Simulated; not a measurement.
# Hf5Te: a trial structure relaxed, part 3 of 4

Aim: relax a trial structure of Hf5Te and see where it ends.

DFT PBE, scalar-relativistic, plane waves, PAW. The steps go on from the part before.

### 4 Full relaxation

The end of the coarse run is made exact in the group found at a tolerance of 0.06 Å and reduced to its primitive cell.

File input.yaml:

```yaml
crystal:
  lattice:
    - [0.0, 4.1321765885, 4.1321765885]
    - [4.1321765885, 0.0, 4.1321765885]
    - [4.1321765885, 4.1321765885, 0.0]
  atoms:
    - { symbol: Hf, position: [0.25, 0.25, 0.25] }
    - { symbol: Hf, position: [0.6218201742, 0.6218201742, 0.6218201742] }
    - { symbol: Hf, position: [0.1345394773, 0.6218201742, 0.6218201742] }
    - { symbol: Hf, position: [0.6218201742, 0.6218201742, 0.1345394773] }
    - { symbol: Hf, position: [0.6218201742, 0.1345394773, 0.6218201742] }
    - { symbol: Te, position: [0.0, 0.0, 0.0] }
basis:
  ecutwfc: 420
kpoints:
  mp_grid: { grid: [8, 8, 8] }
hamiltonian:
  xc: pbe
scf:
  occupations: { method: gaussian, width: 0.1 }
output:
  forces: true
  stress: true
  eigenvalues: true
  write_density: true
  write_potential: true
  elf: true
  volumetric_format: npy
relax:
  adjacent_minimum: "off"
  f_tol: 0.01
  max_steps: 80
  cell: { stress_tol: 0.05 }
```

The run is started by

```bash
> dft run input.yaml --threads 1 --pin off --max-ram 2560MiB --backend cpu --events-out ev --progress --plain --runs-dir out
```

Output:

```text
Warning: RAYON_NUM_THREADS=1 ignored (pool sized by the plan → 1); use --threads N
Engine: dft, x86_64-unknown-linux-gnu
Pseudopotentials: kind: paw
Pseudopotential: Hf, paw, valence charge 26, recommended cutoff 420 eV (normal), Hf.paw
Pseudopotential: Te, paw, valence charge 16, recommended cutoff 420 eV (normal), Te.paw
Functional definition: PBE
  parameter kappa = 0.804
  parameter beta = 0.06672455060314922
  exchange = pbe_x(kappa = kappa, mu = beta*pi^2/3)
  correlation = pbe_c(beta = beta)
Crystal: 6 atoms, lattice volume = 141.113 Å³
Basis set: ecut = 420 eV, 2733 PW (Γ), exchange–correlation on 80×80×80 points (8 copies of the dense FFT grid, shifted against one another)
Bands: 88, of which v1, the nominal top of the filled ones, is band 73 counted from 1 (72 counted from 0)
Symmetry: 24 space group operations
Space group: F-43m (ITA 216), of the structure as read, at distance tolerance 5.2e-5 Å
k-points: 29 of 512 (time reversal used)
Non-local potential: Hf, projectors of the file, l = 0: 3, l = 1: 2, l = 2: 2, l = 3: 3
Non-local potential: Te, projectors of the file, l = 0: 2, l = 1: 2, l = 2: 2, l = 3: 2
PAW form: soft (Blöchl's): semilocal exchange-correlation on the pseudo side does not see the compensation charge
PAW one-centre angular grid: Hf, 590 points (default); XC on 64 Gauss nodes
PAW one-centre angular grid: Te, 590 points (default); XC on 64 Gauss nodes
Initial density: superposition of atomic densities (neutral atoms: chi_scale 0, normalization atom), corrected by the library's trained network
Initial wavefunctions: pseudopotential atomic-orbital guess
Functional: x = pbe(κ = 0.804, μ = 0.2195149727645171), c = pbe(β = 0.06672455060314922)
SCF iter   1: F=—  HF=-85584.802009 eV  |F-HF|=—  |Δ(HF+E_count)|=         —  Δρ=5.67e-3  dr2=8.95e-2  ethr=1.77e-3  ⟨swp⟩=5.5  Hψ=7818  notcnv=0  defer=33
preconditioner: auto → Kerker (q_TF=auto, 2.744 Å⁻¹)  [metal: Δε(μ)=0.010 eV  Ē_g=16.831 eV  σ=0.100 eV  W_gap=0.06  n_scr=58 (ndim 8)  ℏωp=35.1 eV  f_vac=0.000  D(μ)=11.05/eV (n_scr^D=136)]
SCF iter   2: F=—  HF=-85584.789155 eV  |F-HF|=—  |Δ(HF+E_count)|=   1.29e-2  Δρ=3.63e-3  dr2=3.53e-2  ethr=6.13e-5  ⟨swp⟩=2.0  Hψ=3125  notcnv=0  defer=34
SCF iter   3: F=—  HF=-85584.784113 eV  |F-HF|=—  |Δ(HF+E_count)|=   5.04e-3  Δρ=1.17e-3  dr2=3.73e-3  ethr=2.42e-5  ⟨swp⟩=2.0  Hψ=3729  notcnv=0  defer=34
SCF iter   4: F=—  HF=-85584.781441 eV  |F-HF|=—  |Δ(HF+E_count)|=   2.67e-3  Δρ=4.59e-4  dr2=4.26e-4  ethr=2.56e-6  ⟨swp⟩=2.0  Hψ=4470  notcnv=0  defer=34
SCF iter   5: F=—  HF=-85584.781402 eV  |F-HF|=—  |Δ(HF+E_count)|=   3.84e-5  Δρ=1.74e-4  dr2=2.64e-5  ethr=2.91e-7  ⟨swp⟩=2.0  Hψ=3736  notcnv=0  defer=34
SCF iter   6: F=—  HF=-85584.781404 eV  |F-HF|=—  |Δ(HF+E_count)|=   2.01e-6  Δρ=6.53e-5  dr2=5.16e-6  ethr=1.81e-8  ⟨swp⟩=2.0  Hψ=4465  notcnv=0  defer=34
SCF iter   7: F=—  HF=-85584.781398 eV  |F-HF|=—  |Δ(HF+E_count)|=   6.17e-6  Δρ=3.23e-5  dr2=1.52e-6  ethr=3.54e-9  ⟨swp⟩=2.0  Hψ=4475  notcnv=0  defer=36
SCF iter   8: F=-85584.781398 eV  HF=-85584.781398 eV  |F-HF|=2.27e-8  |Δ(HF+E_count)|=   8.51e-8  Δρ=8.84e-6  dr2=9.48e-8  ethr=6.85e-11  ⟨swp⟩=13.4  Hψ=21729  notcnv=0
SCF 1 converged in 8 iterations: F = -85584.781398 eV  dr2 = 9.48e-8
relax step   1: F+E_penalty+E_count = -85584.78139831 eV  Δ(F+E_penalty+E_count) = +0.000e0 eV  max|allowed force component| = 4.905e-2 eV/Å  Δτ_max = 0.0000 Å  P = +0.302 GPa  Ω = 141.113 Å³  (8 SCF iters, dr2 threshold 1.00e-7 eV, accepted)
Crystal: 6 atoms, lattice volume = 141.916 Å³
Initial density: handed on by an earlier stage of this run
Initial wavefunctions: those handed on with the density
iter 1 solved again at ethr=1.07e-5 eV; its pass at ethr=3.10e-3 eV (dr2=1.56e-2 eV) is discarded
SCF iter   1: F=—  HF=-85584.783410 eV  |F-HF|=—  |Δ(HF+E_count)|=         —  Δρ=1.66e-3  dr2=1.56e-2  ethr=1.07e-5  ⟨swp⟩=2.1  Hψ=9758  notcnv=0
preconditioner: auto → Kerker (q_TF=auto, 2.741 Å⁻¹)  [metal: Δε(μ)=0.009 eV  Ē_g=16.818 eV  σ=0.100 eV  W_gap=0.05  n_scr=58 (ndim 8)  ℏωp=35.0 eV  f_vac=0.000  D(μ)=11.22/eV (n_scr^D=136)]
SCF iter   2: F=—  HF=-85584.781337 eV  |F-HF|=—  |Δ(HF+E_count)|=   2.07e-3  Δρ=1.01e-3  dr2=6.05e-3  ethr=1.07e-5  ⟨swp⟩=1.0  Hψ=2553  notcnv=0
SCF iter   3: F=—  HF=-85584.780213 eV  |F-HF|=—  |Δ(HF+E_count)|=   1.12e-3  Δρ=1.93e-4  dr2=1.00e-4  ethr=4.14e-6  ⟨swp⟩=2.0  Hψ=4022  notcnv=0
SCF iter   4: F=—  HF=-85584.780161 eV  |F-HF|=—  |Δ(HF+E_count)|=   5.17e-5  Δρ=1.35e-4  dr2=4.83e-5  ethr=6.88e-8  ⟨swp⟩=2.2  Hψ=4683  notcnv=0
SCF iter   5: F=—  HF=-85584.780157 eV  |F-HF|=—  |Δ(HF+E_count)|=   4.01e-6  Δρ=6.36e-5  dr2=1.00e-5  ethr=3.31e-8  ⟨swp⟩=2.0  Hψ=3920  notcnv=0
SCF iter   6: F=—  HF=-85584.780155 eV  |F-HF|=—  |Δ(HF+E_count)|=   1.67e-6  Δρ=2.11e-5  dr2=1.17e-6  ethr=6.86e-9  ⟨swp⟩=2.0  Hψ=3939  notcnv=0
SCF iter   7: F=-85584.780155 eV  HF=-85584.780155 eV  |F-HF|=1.70e-7  |Δ(HF+E_count)|=   5.32e-7  Δρ=1.12e-5  dr2=1.59e-7  ethr=1.56e-10  ⟨swp⟩=11.3  Hψ=24290  notcnv=0
SCF 2 converged in 7 iterations: F = -85584.780155 eV  dr2 = 1.59e-7
relax step   2: F+E_penalty+E_count = -85584.78015474 eV  Δ(F+E_penalty+E_count) = +1.244e-3 eV  max|allowed force component| = 8.724e-2 eV/Å  Δτ_max = 0.0084 Å  P = -0.262 GPa  Ω = 141.916 Å³  energy of the carried Pulay correction = -1.830e-4 eV  (7 SCF iters, dr2 threshold 2.28e-7 eV, rejected (line search))
Crystal: 6 atoms, lattice volume = 141.548 Å³
iter 1 solved again at ethr=3.94e-6 eV; its pass at ethr=3.10e-3 eV (dr2=5.75e-3 eV) is discarded
SCF iter   1: F=—  HF=-85584.783472 eV  |F-HF|=—  |Δ(HF+E_count)|=         —  Δρ=1.03e-3  dr2=5.78e-3  ethr=3.94e-6  ⟨swp⟩=2.6  Hψ=9271  notcnv=0
preconditioner: auto → Kerker (q_TF=auto, 2.742 Å⁻¹)  [metal: Δε(μ)=0.015 eV  Ē_g=16.827 eV  σ=0.100 eV  W_gap=0.09  n_scr=58 (ndim 8)  ℏωp=35.0 eV  f_vac=0.000  D(μ)=11.34/eV (n_scr^D=136)]
SCF iter   2: F=—  HF=-85584.782686 eV  |F-HF|=—  |Δ(HF+E_count)|=   7.86e-4  Δρ=6.29e-4  dr2=2.21e-3  ethr=3.94e-6  ⟨swp⟩=1.1  Hψ=2556  notcnv=0
SCF iter   3: F=—  HF=-85584.782274 eV  |F-HF|=—  |Δ(HF+E_count)|=   4.12e-4  Δρ=1.48e-4  dr2=5.72e-5  ethr=1.51e-6  ⟨swp⟩=2.0  Hψ=4020  notcnv=0
SCF iter   4: F=—  HF=-85584.782211 eV  |F-HF|=—  |Δ(HF+E_count)|=   6.22e-5  Δρ=6.77e-5  dr2=1.34e-5  ethr=3.92e-8  ⟨swp⟩=2.1  Hψ=4666  notcnv=0
SCF iter   5: F=—  HF=-85584.782218 eV  |F-HF|=—  |Δ(HF+E_count)|=   6.60e-6  Δρ=3.09e-5  dr2=2.42e-6  ethr=9.18e-9  ⟨swp⟩=2.2  Hψ=3150  notcnv=0
SCF iter   6: F=—  HF=-85584.782212 eV  |F-HF|=—  |Δ(HF+E_count)|=   6.18e-6  Δρ=1.47e-5  dr2=5.36e-7  ethr=1.66e-9  ⟨swp⟩=2.0  Hψ=4365  notcnv=0
SCF iter   7: F=—  HF=-85584.782211 eV  |F-HF|=—  |Δ(HF+E_count)|=   4.77e-7  Δρ=6.75e-6  dr2=8.84e-8  ethr=3.67e-10  ⟨swp⟩=2.0  Hψ=4680  notcnv=0
SCF iter   8: F=—  HF=-85584.782211 eV  |F-HF|=—  |Δ(HF+E_count)|=   1.68e-8  Δρ=1.55e-6  dr2=6.77e-9  ethr=6.05e-11  ⟨swp⟩=2.0  Hψ=4682  notcnv=0
SCF iter   9: F=—  HF=-85584.782211 eV  |F-HF|=—  |Δ(HF+E_count)|=   1.63e-9  Δρ=5.75e-7  dr2=5.53e-10  ethr=4.64e-12  ⟨swp⟩=2.0  Hψ=4684  notcnv=0
SCF iter  10: F=-85584.782211 eV  HF=-85584.782211 eV  |F-HF|=1.46e-11  |Δ(HF+E_count)|=  3.35e-10  Δρ=1.43e-7  dr2=4.17e-11  ethr=1.00e-12  ⟨swp⟩=5.8  Hψ=16592  notcnv=0
SCF 3 converged in 10 iterations: F = -85584.782211 eV  dr2 = 4.17e-11
relax step   3: F+E_penalty+E_count = -85584.78221121 eV  Δ(F+E_penalty+E_count) = -8.129e-4 eV  max|allowed force component| = 1.617e-3 eV/Å  Δτ_max = 0.0028 Å  P = +0.010 GPa  Ω = 141.548 Å³  energy of the carried Pulay correction = -9.934e-5 eV  (10 SCF iters, accepted)
Initial wavefunctions: pseudopotential atomic-orbital guess (no wavefunctions were taken with the density)
iter 1 solved again at ethr=1.21e-8 eV; its pass at ethr=3.10e-3 eV (dr2=1.77e-5 eV) is discarded
SCF iter   1: F=—  HF=-85584.782276 eV  |F-HF|=—  |Δ(HF+E_count)|=         —  Δρ=4.76e-5  dr2=6.79e-8  ethr=1.21e-8  ⟨swp⟩=4.0  Hψ=17523  notcnv=0
preconditioner: auto → Kerker (q_TF=auto, 2.742 Å⁻¹)  [metal: Δε(μ)=0.016 eV  Ē_g=16.825 eV  σ=0.100 eV  W_gap=0.09  n_scr=58 (ndim 8)  ℏωp=35.0 eV  f_vac=0.000  D(μ)=11.30/eV (n_scr^D=136)]
SCF iter   2: F=—  HF=-85584.782294 eV  |F-HF|=—  |Δ(HF+E_count)|=   1.81e-5  Δρ=2.42e-5  dr2=1.94e-8  ethr=4.65e-11  ⟨swp⟩=2.8  Hψ=4705  notcnv=0
SCF iter   3: F=—  HF=-85584.782297 eV  |F-HF|=—  |Δ(HF+E_count)|=   2.77e-6  Δρ=6.77e-6  dr2=1.44e-9  ethr=1.33e-11  ⟨swp⟩=2.0  Hψ=3829  notcnv=0
SCF iter   4: F=-85584.782297 eV  HF=-85584.782297 eV  |F-HF|=1.46e-11  |Δ(HF+E_count)|=   2.34e-7  Δρ=1.40e-7  dr2=1.73e-11  ethr=1.00e-12  ⟨swp⟩=7.5  Hψ=17555  notcnv=0
SCF 4 converged in 4 iterations: F = -85584.782297 eV  dr2 = 1.73e-11
relax step   4: F+E_penalty+E_count = -85584.78229713 eV  Δ(F+E_penalty+E_count) = -8.592e-5 eV  max|allowed force component| = 1.594e-3 eV/Å  Δτ_max = 0.0000 Å  P = +0.010 GPa  Ω = 141.548 Å³  stress off target by 9.81e-3 GPa  SCF on the basis re-selected at this cell (its energy is not comparable with the rows above)  (4 SCF iters)
basis re-selected at this cell: Δ(F+E_penalty+E_count) = -8.592e-5 eV, ΔP = -0.000 GPa vs the last step (what re-selecting the basis moved, of the pressure what is left beyond the Pulay correction that the steps carried, after the strain that the cell walked since its last selection, with what the two solves' SCF thresholds leave and, on support functions, any second-order correction that the steps lacked; it is no measure of the basis error at this ecutwfc). This SCF's stress stands 9.81e-3 GPa from its target on what of the cell is left free (relax.cell.stress_tol is 5.00e-2 GPa) and its largest allowed force component is 1.59e-3 eV/Å (relax.f_tol is 1.00e-2 eV/Å): within both
SCF converged after 4 iterations
Free energy (F): -85584.782297 eV
Harris-Foulkes:  -85584.782297 eV  (|F-HF|=1.46e-11)
Internal energy: -85584.725820 eV  (E = F + TS)
E sigma→0 (E₀):  -85584.754058 eV
Entropy (-TS):   -0.056478 eV (-9.413 meV/atom)
Fermi energy:    17.985525 eV
--- Per-component energies (eV) ---
  E_band       = -170.578487
  E_kinetic    = 2309.399600
  E_local      = -28614.491432  (includes V_loc(G=0)·N_el)
  E_nonlocal   = -6532.060706
  E_hartree    = 13688.077122
  E_xc         = -1626.363615
  E_vxc        = -1437.309184  (∫ρ·V_xc dr)
  E_paw        = -39302.121701  (= ΣΔE_a)
  E_vpaw       = 6727.729821  (= ΣTr[D̂ρ^β])
  E_aug_tail   = -0.000180  (compensation charges beyond the density's cutoff)
  E_ewald      = -25507.164909
  E_smearing   = -0.056478  (= −TS)
  E_closure    = -0.000000  (closes the sum)
  Σ components = -85584.782297   (vs F -85584.782297, Δ=0.00e0)
--- Forces (eV/Å), atoms counted from 1 ---
  atom   1  Hf    -0.00000000     0.00000000     0.00000000
  atom   2  Hf     0.00159388     0.00159388     0.00159388
  atom   3  Hf     0.00159388    -0.00159388    -0.00159388
  atom   4  Hf    -0.00159388    -0.00159388     0.00159388
  atom   5  Hf    -0.00159388     0.00159388    -0.00159388
  atom   6  Te    -0.00000000     0.00000000    -0.00000000
  max |Σ_I F_I| component: 6.55e-17 eV/Å
--- Stress (GPa, compression-positive) ---
        0.009812       0.000000       0.000000
        0.000000       0.009812       0.000000
        0.000000      -0.000000       0.009812
  P = ⅓ Tr σ = 0.0098 GPa (0.098 kbar)
--- Band table (eV; the first three rows and the last of 29) ---
  k-point 0: bands = ["-44.2277", "-43.6189", "-43.5011", "-43.5011", "-43.5011", "-19.7304", "-19.7304", "-19.7294", "-19.7294", "-19.7294", "-13.1768", "-12.8582", "-12.8582", "-12.8582", "-12.5904", "-12.5904", "-12.5904", "-12.4628", "-12.4628", "-11.9697", "-11.9697", "-11.9697", "-11.7207", "-11.7207", "-11.7207", "5.7598", "5.7917", "5.7917", "5.7917", "5.8001", "5.8001", "5.8001", "5.9156", "6.4203", "6.4315", "6.4315", "6.4315", "6.4363", "6.4363", "6.4533", "6.4533", "6.4533", "6.4542", "6.4542", "6.4542", "6.4727", "6.4818", "6.4818", "6.4818", "6.4852", "6.5104", "6.5104", "6.5191", "6.5191", "6.5191", "6.5279", "6.5279", "6.5279", "6.5556", "6.5556", "6.5556", "12.5290", "13.6893", "13.6893", "13.6893", "15.2009", "15.5022", "15.5022", "15.5022", "17.4792", "17.4792", "17.7297", "17.7297", "17.7297", "18.5827", "18.5827", "20.6542", "20.6542", "20.6542", "20.9289", "21.9085", "21.9085", "22.0708", "22.0708", "22.0708", "22.3903", "22.3903", "22.3903"]
  k-point 1: bands = ["-44.2277", "-43.6159", "-43.5042", "-43.5011", "-43.5011", "-19.7304", "-19.7304", "-19.7294", "-19.7294", "-19.7294", "-13.1464", "-12.8567", "-12.8567", "-12.8527", "-12.5867", "-12.5799", "-12.5799", "-12.4534", "-12.4534", "-11.9871", "-11.9871", "-11.9697", "-11.7689", "-11.7272", "-11.7272", "5.7644", "5.7917", "5.7917", "5.7917", "5.7999", "5.8002", "5.8002", "5.9430", "6.4226", "6.4320", "6.4337", "6.4337", "6.4377", "6.4377", "6.4528", "6.4541", "6.4541", "6.4547", "6.4547", "6.4553", "6.4712", "6.4818", "6.4818", "6.4828", "6.4845", "6.5092", "6.5092", "6.5173", "6.5173", "6.5187", "6.5242", "6.5278", "6.5278", "6.5513", "6.5513", "6.5556", "12.3979", "13.7233", "13.7233", "13.7797", "15.3568", "15.5746", "15.5746", "15.7377", "17.5183", "17.5183", "17.5563", "17.6434", "17.6434", "18.6434", "18.6434", "20.3897", "20.6601", "20.6601", "20.7220", "21.7405", "21.7405", "21.9313", "21.9313", "22.0122", "22.0158", "22.4261", "22.4261"]
  k-point 2: bands = ["-44.2276", "-43.6078", "-43.5125", "-43.5011", "-43.5011", "-19.7304", "-19.7304", "-19.7294", "-19.7294", "-19.7294", "-13.0701", "-12.8541", "-12.8541", "-12.8375", "-12.5666", "-12.5544", "-12.5544", "-12.4210", "-12.4210", "-12.0396", "-12.0396", "-11.9696", "-11.9011", "-11.7406", "-11.7406", "5.7715", "5.7916", "5.7916", "5.7917", "5.7994", "5.8003", "5.8003", "6.0131", "6.4273", "6.4350", "6.4386", "6.4386", "6.4418", "6.4418", "6.4512", "6.4545", "6.4545", "6.4583", "6.4598", "6.4598", "6.4663", "6.4816", "6.4816", "6.4824", "6.4860", "6.5036", "6.5036", "6.5145", "6.5145", "6.5145", "6.5177", "6.5275", "6.5275", "6.5402", "6.5402", "6.5556", "12.1558", "13.8051", "13.8051", "14.1047", "15.3175", "15.7617", "15.7617", "16.5574", "17.3455", "17.4088", "17.4088", "17.7533", "17.7533", "18.6763", "18.6763", "19.6703", "20.1544", "20.6264", "20.6264", "21.2474", "21.2474", "21.6501", "21.6978", "21.6978", "21.8799", "22.6154", "22.6154"]
  k-point 28: bands = ["-44.2275", "-43.5770", "-43.5438", "-43.5012", "-43.5012", "-19.7304", "-19.7303", "-19.7294", "-19.7294", "-19.7293", "-12.8465", "-12.8459", "-12.8276", "-12.7454", "-12.5923", "-12.4944", "-12.4405", "-12.3365", "-12.3122", "-12.2080", "-12.1916", "-12.0658", "-12.0591", "-11.8380", "-11.8346", "5.7804", "5.7914", "5.7915", "5.7917", "5.7977", "5.8006", "5.8007", "6.1691", "6.4464", "6.4480", "6.4491", "6.4529", "6.4534", "6.4554", "6.4566", "6.4584", "6.4592", "6.4655", "6.4667", "6.4673", "6.4712", "6.4725", "6.4751", "6.4789", "6.4852", "6.4862", "6.4941", "6.4951", "6.4953", "6.5098", "6.5110", "6.5112", "6.5270", "6.5271", "6.5291", "6.5296", "12.8212", "13.1068", "13.2901", "15.3671", "15.7581", "16.0087", "16.5474", "17.1463", "17.2555", "17.4227", "17.4267", "17.5766", "18.3146", "18.4774", "18.6772", "18.9572", "19.4993", "19.5474", "19.7490", "20.4015", "20.7135", "21.3696", "21.8587", "21.9588", "22.0379", "22.3940", "22.5220"]
--- Relaxed structure (3 steps of the walk, 2 accepted, 1 SCFs on fresh bases) ---
  F+E_penalty+E_count = -85584.78229713 eV   max|allowed force component| = 1.594e-3 eV/Å   (the final SCF, on the basis selected at the relaxed cell)
  cell:  # Å, volume = 141.5485 Å³
    - [-1.528611609868677e-34, 4.136424223300669, 4.136424223300669]
    - [4.136424223300669, -2.292917414803015e-34, 4.136424223300669]
    - [4.136424223300669, 4.136424223300669, -1.7833802115134561e-34]
  atoms:
    - { symbol: Hf, position: [0.25, 0.25, 0.25] }
    - { symbol: Hf, position: [0.6220153901916791, 0.6220153901916791, 0.6220153901916791] }
    - { symbol: Hf, position: [0.13395382942496292, 0.6220153901916791, 0.622015390191679] }
    - { symbol: Hf, position: [0.6220153901916791, 0.6220153901916791, 0.13395382942496292] }
    - { symbol: Hf, position: [0.6220153901916791, 0.13395382942496292, 0.622015390191679] }
    - { symbol: Te, position: [2.3217106492584856e-18, 2.3129646357128013e-18, 2.3217106492584856e-18] }
```

Wall time 3 min (1 thread of Intel Xeon at 2.70GHz, shared host); peak memory 0.6 GiB.

Relaxation path:

```csv
step,energy from step 1 (eV/cell),largest force component (eV/Å),pressure (GPa),volume (Å³)
1,0.0000,0.0490,0.30,141.11
2,0.0012,0.0872,-0.26,141.92
3,-0.0008,0.0016,0.01,141.55
4,-0.0009,0.0016,0.01,141.55
```

Step 1 is the start. Step 4 repeats the geometry before it on a plane-wave basis chosen anew for that cell, so its energy need not be comparable with the rows above. Step 2 was tried and not accepted.

Lengths and angles in the start's conventional setting:

|  | before | after | change |
| --- | --- | --- | --- |
| a (Å) | 8.264 | 8.273 | +0.1 % |
| b (Å) | 8.264 | 8.273 | +0.1 % |
| c (Å) | 8.264 | 8.273 | +0.1 % |
| volume (Å³/atom) | 23.52 | 23.59 | +0.3 % |
| shortest distance (Å) | 2.848 | 2.855 | +0.3 % |
| space group (0.01 Å) | F-43m | F-43m | same |

Forces and stress were held to the start's 24 operations: a distortion of lower symmetry was not tested.

Axes a, b and c in the maps are those of this run's conventional cell (a, b, c = 8.273, 8.273, 8.273 Å).

Density in a lattice plane of the grid's cell (edges 8.27 and 8.27 Å, at 0.122 of the third edge), which holds Hf.

Ten even steps from ' ' (0.10 e/Å³) to '@' (28.41 e/Å³):
```
                            ..::..              
                          ..**@@++..            
                          ..**@@++..            
                            ..::..              
                                                
                                        ..::..  
                                      ..++@@**..
                                      ..++@@**..
                                        ..::..  
                                                
    ..::..                                      
  ..**@@++..                                    
  ..**@@++..                                    
    ..::..                                      
                                                
                ..::..                          
              ..++@@**..                        
              ..++@@**..                        
                ..::..                          
                                                
```
Columns run along the first of these edges and rows up along the second, over one cell in 24 and 20 even steps from the bottom left corner. Atoms in the plane (fractional): Hf at (0.12, 0.38), Hf at (0.62, 0.88), Hf at (0.38, 0.12), Hf at (0.88, 0.62).

ELF in the same plane.

Ten even steps from '0' (0.08) to '9' (0.85):
```
555422344443148873002566
654211257873279997102356
432000025773179997112233
221000111463037873121001
133101210133101111211110
036411100012210012137873
137752000023433221179997
237875311245665320179997
134444322455566520037884
111210123565556532101211
148873002566555422344443
279997102356654211257873
179997112233432000025773
037873121001221000111463
101111211110133101210133
210012137873036411100012
433221179997137752000023
665320179997237875311245
566520037884134444322455
556532101211111210123565
```
Columns run along the first of these edges and rows up along the second, over one cell in 24 and 20 even steps from the bottom left corner. Atoms in the plane (fractional): Hf at (0.12, 0.38), Hf at (0.62, 0.88), Hf at (0.38, 0.12), Hf at (0.88, 0.62).

Both are smooth fields of the valence electrons: close to the nuclei they are not physical.

Outside the cores ELF peaks at 0.77 between the atoms, 1.9 Å from Hf; 0.59 beside Te, off the lines to its neighbours, 1.3 Å from Te.

(Continued in part 4 of 4.)
